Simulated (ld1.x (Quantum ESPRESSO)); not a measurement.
# A TM potential for Ac, from input to tests

Aim: build the potential from the settings below, then test how well it stands in for the atom: other configurations, scattering, ghost states and the plane-wave cutoff that it needs.

The numbers are computed with ld1.x (Quantum ESPRESSO) 7.5 (LDA (PW92), scalar-relativistic, spin-unpolarised reference atom).

## (1) Settings

Typed settings, in words:

```
element                 : actinium (Ac, Z = 89)
type                    : norm-conserving Troullier–Martins (Kleinman–Bylander form)
frozen core             : [Rn]
valence charge          : 3
reference configuration : 5f0 6d1 7s1 7p1
partial waves           : 7s (bound): rc 3.60 bohr; 7p (bound): rc 3.45 bohr; 6d (bound): rc 4.05 bohr; 5f (bound, empty): rc 0.35 bohr
local potential         : the f channel
core correction         : Bessel-smoothed model core inside 0.35 bohr
```

The outer shells as boxes (Hund's rule for the drawing; the calculation is spin-unpolarised):

```
[Rn] core
5f [  ][  ][  ][  ][  ][  ][  ]
6d [↑ ][  ][  ][  ][  ]
7s [↑ ]
7p [↑ ][  ][  ]
```

## (2) Generating the potential

Input file Ac.in:

```
 &input
   title='Ac', zed=89., rel=1, dft='PW', iswitch=3,
   config='[Rn] 5f0 6d1 7s1 7p1',
   nld=4, rlderiv=4.40, eminld=-2.0, emaxld=5.0, deld=0.02
 /
 &inputp
   pseudotype=2, tm=.true., lloc=3,
   nlcc=.true., new_core_ps=.true., rcore=0.35,
   file_pseudopw='Ac.UPF', file_wfcaegen='ae.wfc', file_wfcncgen='nc.wfc', file_beta='beta', file_chi='chi'
 /
4
7S  1  0   1.00   0.00  3.60  3.60  0.0
7P  2  1   1.00   0.00  3.45  3.45  0.0
6D  3  2   1.00   0.00  4.05  4.05  0.0
5F  4  3   0.00   0.00  0.35  0.35  0.0
 &test
   configts(1)='5f0 6d1 7s1 7p1'
 /
```

Run with:

```console
ld1.x < Ac.in > Ac.out
```

What the program wrote to Ac.out (without the banner and most projector matrices):

```text
     Program LD1 v.7.5
     --------------------------- All-electron run ----------------------------

     Ac
     scalar relativistic calculation

     atomic number is 89.00
     dft =PW   lsd =0 sic =0 latt =0  beta=0.20 tr2=1.0E-14
     Exchange-correlation= PW
                           (   1   4   0   0   0   0   0)
     mesh =1289 r(mesh) = 100.62127 a.u. xmin = -7.00 dx = 0.01250
     1 Ry =  13.60569312 eV, c = 137.03599908

     n l     nl                  e(Ry)          e(Ha)          e(eV)
     1 0     1S 1( 2.00)     -7867.6863     -3933.8431   -107045.3254
     2 0     2S 1( 2.00)     -1452.6039      -726.3020    -19763.6829
     2 1     2P 1( 6.00)     -1219.7399      -609.8699    -16595.4067
     3 0     3S 1( 2.00)      -362.2796      -181.1398     -4929.0653
     3 1     3P 1( 6.00)      -297.1069      -148.5534     -4042.3450
     4 0     4S 1( 2.00)       -90.0254       -45.0127     -1224.8581
     4 1     4P 1( 6.00)       -68.7153       -34.3576      -934.9187
     3 2     3D 1(10.00)      -237.7298      -118.8649     -3234.4782
     5 0     5S 1( 2.00)       -19.4188        -9.7094      -264.2062
     5 1     5P 1( 6.00)       -12.9680        -6.4840      -176.4381
     4 2     4D 1(10.00)       -46.3283       -23.1641      -630.3285
     6 0     6S 1( 2.00)        -3.0972        -1.5486       -42.1396
     5 2     5D 1(10.00)        -5.9908        -2.9954       -81.5091
     4 3     4F 1(14.00)       -22.2254       -11.1127      -302.3924
     6 1     6P 1( 6.00)        -1.5820        -0.7910       -21.5243
     5 3     5F 1( 0.00)        -0.0977        -0.0488        -1.3289
     6 2     6D 1( 1.00)        -0.2454        -0.1227        -3.3382
     7 0     7S 1( 1.00)        -0.3575        -0.1788        -4.8642
     7 1     7P 1( 1.00)        -0.1357        -0.0678        -1.8461

     final scf error:  7.3E-15 reached in  35 iterations

     Etot =  -51381.402286 Ry,  -25690.701143 Ha, -699079.591732 eV

     Ekin =   59686.149449 Ry,   29843.074725 Ha,  812071.433101 eV
     Encl = -129465.347018 Ry,  -64732.673509 Ha,-1761465.781587 eV
     Eh   =   19261.348004 Ry,    9630.674002 Ha,  262063.990071 eV
     Exc  =    -863.552721 Ry,    -431.776360 Ha,  -11749.233317 eV

     normalization and overlap integrals

     s(1S/1S) =  1.000000  <r> =   0.0143  <r2> =    0.0003  r(max) =   0.0086
     s(2S/2S) =  1.000000  <r> =   0.0602  <r2> =    0.0043  r(max) =   0.0510
     s(2P/2P) =  1.000000  <r> =   0.0556  <r2> =    0.0038  r(max) =   0.0428
     s(3S/3S) =  1.000000  <r> =   0.1553  <r2> =    0.0276  r(max) =   0.1439
     s(3P/3P) =  1.000000  <r> =   0.1588  <r2> =    0.0293  r(max) =   0.1457
     s(4S/4S) =  1.000000  <r> =   0.3378  <r2> =    0.1288  r(max) =   0.3203
     s(4P/4P) =  1.000000  <r> =   0.3628  <r2> =    0.1494  r(max) =   0.3409
     s(3D/3D) =  1.000000  <r> =   0.1443  <r2> =    0.0243  r(max) =   0.1193
     s(5S/5S) =  1.000000  <r> =   0.7135  <r2> =    0.5691  r(max) =   0.6696
     s(5P/5P) =  1.000000  <r> =   0.8046  <r2> =    0.7267  r(max) =   0.7493
     s(4D/4D) =  1.000000  <r> =   0.3776  <r2> =    0.1641  r(max) =   0.3452
     s(6S/6S) =  1.000000  <r> =   1.5956  <r2> =    2.8441  r(max) =   1.4533
     s(5D/5D) =  1.000000  <r> =   0.9611  <r2> =    1.0506  r(max) =   0.8597
     s(4F/4F) =  1.000000  <r> =   0.3788  <r2> =    0.1688  r(max) =   0.3009
     s(6P/6P) =  1.000000  <r> =   1.9692  <r2> =    4.3655  r(max) =   1.7531
     s(5F/5F) =  1.000000  <r> =   2.0237  <r2> =    5.6204  r(max) =   1.2509
     s(6D/6D) =  1.000000  <r> =   3.3869  <r2> =   13.5481  r(max) =   2.6153
     s(7S/7S) =  1.000000  <r> =   4.2074  <r2> =   19.9480  r(max) =   3.6651
     s(7P/7P) =  1.000000  <r> =   5.9978  <r2> =   40.7946  r(max) =   5.0727

     ------------------------ End of All-electron run ------------------------

     --------------------- Generating NC pseudopotential ---------------------

      Generating local pot.: lloc=3, matching radius rcloc =   0.3500

      Computing core charge for nlcc:

       r > 0.35 : true rho core
      Core charge pseudized with two Bessel functions
      Integrated core pseudo-charge :  66.49

      Wfc   7S  rcut= 3.620  Using Troullier-Martins method

      Wfc   7P  rcut= 3.443  Using Troullier-Martins method

      Wfc   6D  rcut= 4.000  Using Troullier-Martins method

     ------------------- End of pseudopotential generation -------------------

     [... the all-electron block is printed once more ...]


     Computing logarithmic derivative in   4.39353

       Warning: n=4, l=3 expected 0 nodes, found 1
       Setting wfc to zero for this iteration
       (This warning will only be printed once per wavefunction)

     Computing logarithmic derivative in   4.39353
     Computing the partial wave expansion
     R is outside the sphere for l=    0 j= 0.00
     R is outside the sphere for l=    1 j= 0.00
     R is outside the sphere for l=    2 j= 0.00
       no projector for channel:   3

     ---------------------- Testing the pseudopotential ----------------------

     Ac
     scalar relativistic calculation

     atomic number is 89.00   valence charge is  3.00
     dft =PW   lsd =0 sic =0 latt =0  beta=0.20 tr2=1.0E-14
     mesh =1289 r(mesh) = 100.62127 xmin = -7.00 dx = 0.01250

     n l     nl             e AE (Ry)        e PS (Ry)    De AE-PS (Ry)
     4 3     5F   1( 0.00)       -0.09767       -0.09767        0.00000
     3 2     6D   1( 1.00)       -0.24535       -0.24535        0.00000
     1 0     7S   1( 1.00)       -0.35751       -0.35751        0.00000
     2 1     7P   1( 1.00)       -0.13569       -0.13569       -0.00000

     eps = 1.0E-15  iter =  3

     Etot =  -51381.402286 Ry,  -25690.701143 Ha, -699079.591732 eV
     Etotps =  -329.168467 Ry,    -164.584233 Ha,   -4478.565146 eV

     Ekin =       1.503467 Ry,       0.751733 Ha,      20.455706 eV
     Encl =      -5.571234 Ry,      -2.785617 Ha,     -75.800501 eV
     Ehrt =       1.799580 Ry,       0.899790 Ha,      24.484532 eV
     Ecxc =    -328.021808 Ry,    -164.010904 Ha,   -4462.964051 eV
     (Ecc =    -326.770049 Ry,    -163.385024 Ha,   -4445.933004 eV)
     Epseu=       1.121528 Ry,       0.560764 Ha,      15.259168 eV

     ---------------------- End of pseudopotential test ----------------------
```

It took 3.4 s on 1 thread of Neoverse-V2, shared host. This counts the later configuration tests of the new file too.

Partial waves on a coarse radial grid (AE all-electron, PS pseudo):

```
r (bohr)    7p AE   7p PS    5f AE    5f PS
   0.202  -0.0340  0.0142  -0.3069  -0.3172
   0.405  -0.0045  0.0519  -0.1422  -0.1422
   0.607   0.1250  0.0989   0.2669   0.2669
   0.810   0.0721  0.1388   0.5533   0.5533
   1.012  -0.0509  0.1596   0.6918   0.6918
   1.215  -0.1526  0.1597   0.7345   0.7345
   1.418  -0.2037  0.1457   0.7239   0.7239
   1.620  -0.2068  0.1273   0.6868   0.6868
   1.822  -0.1747  0.1117   0.6380   0.6380
   2.025  -0.1200  0.1028   0.5853   0.5853
   2.228  -0.0533  0.1027   0.5334   0.5334
   2.430   0.0172  0.1129   0.4846   0.4846
   2.632   0.0869  0.1350   0.4396   0.4396
   2.835   0.1529  0.1703   0.3986   0.3986
   3.037   0.2127  0.2161   0.3619   0.3619
   3.240   0.2659  0.2660   0.3289   0.3289
   3.442   0.3118  0.3118   0.2996   0.2996
   3.645   0.3509  0.3509   0.2733   0.2733
   3.847   0.3831  0.3831   0.2499   0.2499
   4.050   0.4092  0.4092   0.2288   0.2288
   4.252   0.4294  0.4294   0.2100   0.2100
   4.455   0.4444  0.4444   0.1929   0.1929
   4.658   0.4547  0.4547   0.1775   0.1775
   4.860   0.4607  0.4607   0.1636   0.1636
   5.062   0.4631  0.4631   0.1509   0.1509
   5.265   0.4622  0.4622   0.1394   0.1394
```

(Continued in part 2 of 2.)
